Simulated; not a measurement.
# Mt in [Rn] 5f14 6d7 7s2: an all-electron calculation

Aim: the levels, the sizes of the orbitals and the parts of the energy of neutral meitnerium.

The numbers are computed with a radial shooting solver on a logarithmic mesh, Libxc functionals (Dirac Kohn-Sham, Wu-Cohen GGA, spin-unpolarised, spherical densities, point nucleus; open shells fill j = l - 1/2 first), except any that are marked as measured or tabulated.

## (1) What is computed

| Quantity | Value |
| --- | --- |
| element | meitnerium (Z = 109) |
| charge | 0 |
| electrons | 109 |
| configuration | [Rn] 5f14 6d7 7s2 |

In the logs a row gives level, spin channel, occupation and eigenvalue; Etot, Ekin, Encl (electron-nucleus), Eh (Hartree) and Exc are energies, all in hartree; err is the last residual, it the number of iterations.

## (2) The run

Settings of this run:

```text
Z 109
configuration [Rn] 5f14 6d7 7s2 7p0 6f0
relativity Dirac
functional wc,pbe
spin unpolarised
j_filling energy
nucleus point
c 137.035999084
```

The log of the run:

```text
1s1/2   1   2.0000       -6575.23554777
2s1/2   1   2.0000       -1318.26442958
2p1/2   1   2.0000       -1275.85773257
2p3/2   1   4.0000        -932.70127560
3s1/2   1   2.0000        -349.99437334
3p1/2   1   2.0000        -331.16804776
3p3/2   1   4.0000        -248.67610848
3d3/2   1   4.0000        -221.82667644
3d5/2   1   6.0000        -207.32539393
4s1/2   1   2.0000         -98.14857332
4p1/2   1   2.0000         -89.36079724
4p3/2   1   4.0000         -66.12372675
4d3/2   1   4.0000         -53.18270541
4d5/2   1   6.0000         -49.34353729
4f5/2   1   6.0000         -32.32763332
4f7/2   1   8.0000         -31.21165692
5s1/2   1   2.0000         -24.55964912
5p1/2   1   2.0000         -20.77120883
5p3/2   1   4.0000         -14.27396530
5d3/2   1   4.0000          -8.96590513
5d5/2   1   6.0000          -8.03791673
5f5/2   1   6.0000          -1.88511122
5f7/2   1   8.0000          -1.70474488
6s1/2   1   2.0000          -4.10311841
6p1/2   1   2.0000          -2.82408661
6p3/2   1   4.0000          -1.59005443
6d3/2   1   4.0000          -0.25834948
6d5/2   1   3.0000          -0.17860222
7s1/2   1   2.0000          -0.29907807
7p1/2   1   0.0000          -0.08904718
7p3/2   1   0.0000          -0.02495933
6f5/2   1   0.0000           0.00026789
6f7/2   1   0.0000           0.00026789
Etot -44065.19088622818
Ekin 62233.8197440647
Encl -121478.22613607938
Eh 15843.818848521903
Exc -664.6033427354042
err 1.9203438495242194e-09
it 15
```

## (3) Orbitals and density

Sizes of the orbitals, from the radial functions (bohr):

```
level  occupation  energy (eV)      <r>  outermost maximum (interpolated)  90 % within  nodes
1s1/2           2      -178921  0.01026                           0.00560       0.0195      0
2s1/2           2       -35872  0.04220                            0.0363       0.0681      1
2p1/2           2       -34718  0.03314                            0.0242       0.0578      0
2p3/2           4       -25380  0.04605                            0.0357       0.0751      0
3s1/2           2      -9523.8   0.1116                             0.104        0.166      2
3p1/2           2      -9011.5   0.1037                            0.0954        0.159      1
3p3/2           4      -6766.8   0.1268                             0.118        0.190      1
3d3/2           4      -6036.2   0.1082                            0.0892        0.169      0
3d5/2           6      -5641.6   0.1145                            0.0948        0.177      0
4s1/2           2      -2670.8   0.2399                             0.231        0.344      3
4p1/2           2      -2431.6   0.2362                             0.226        0.343      2
4p3/2           4      -1799.3   0.2786                             0.267        0.402      2
4d3/2           4      -1447.2   0.2704                             0.253        0.399      1
4d5/2           6      -1342.7   0.2818                             0.264        0.415      1
4f5/2           6      -879.68   0.2616                             0.217        0.399      0
4f7/2           8      -849.31   0.2669                             0.221        0.406      0
5s1/2           2      -668.30   0.4777                             0.462        0.673      4
5p1/2           2      -565.21   0.4881                             0.469        0.693      3
5p3/2           4      -388.41   0.5732                             0.548        0.812      3
5d3/2           4      -243.97   0.6110                             0.569        0.882      2
5d5/2           6      -218.72   0.6373                             0.592        0.920      2
6s1/2           2      -111.65   0.9990                             0.931         1.41      5
6p1/2           2      -76.847    1.081                             0.988         1.54      4
5f5/2           6      -51.296   0.7686                             0.649         1.17      1
5f7/2           8      -46.388   0.7882                             0.663         1.20      1
6p3/2           4      -43.268    1.331                              1.19         1.91      4
7s1/2           2       -8.138    2.684                              2.28         3.94      6
6d3/2           4       -7.030    1.900                              1.49         2.93      3
6d5/2           3       -4.860    2.089                              1.59         3.27      3
7p1/2           0       -2.423    3.636                              2.83         5.63      5
```

Radial density 4πr²ρ:

```
r (bohr)  4πr²ρ (e/bohr)
0.000542           34.39
0.000883           57.53
 0.00144           91.77
 0.00232           134.8
 0.00379           176.6
 0.00617           193.2
  0.0100           173.4
  0.0162           165.3
  0.0265           210.8
  0.0431           200.4
  0.0697           195.3
   0.113           201.7
   0.185           160.0
   0.301           119.4
   0.487           68.77
   0.793           41.59
    1.29           15.41
    2.09           5.100
    3.40           1.120
    5.54         0.06516
```

Radial Coulomb (F) and exchange (G) integrals, eV:

```csv
integral,shells,value
F0,"6d5/2, 6d5/2",11.875
F2,"6d5/2, 6d5/2",6.106
F4,"6d5/2, 6d5/2",4.010
F0,"6d5/2, 6d3/2",12.406
F2,"6d5/2, 6d3/2",6.382
F4,"6d5/2, 6d3/2",4.196
G0,"6d5/2, 6d3/2",12.257
G2,"6d5/2, 6d3/2",6.346
G4,"6d5/2, 6d3/2",4.183
F0,"6d5/2, 7s1/2",10.117
```

X-ray form factor f at sin θ/λ (1/Å): 0.05: 107.55, 0.15: 98.74, 0.25: 88.26, 0.4: 74.61, 0.6: 60.57, 1: 43.27, 1.5: 31.70.

## (4) Summary of results

| quantity | value |
| --- | --- |
| total energy | -44065.1909 hartree |
| exchange-correlation share of it | 1.51 % |
| −T/E | 1.4123 |
| highest occupied level | 6d5/2, -4.860 eV |
| most extended occupied level | 7s1/2, <r> = 2.68 bohr |
| radius at density 0.001 e/bohr³ | 4.52 bohr |
| maxima of the radial density | 5 |

**Reading.** 7 principal shells are occupied and 5 maxima appear in the radial density; where shells overlap, one shows as a shoulder or not at all. −T/E is 1.412: with relativity the kinetic term as defined here no longer equals −E. No measured value stands beside this run: past hassium the ground configuration itself is only predicted.

Cost: the run behind this took 0.2 s on one thread (processor not recorded).
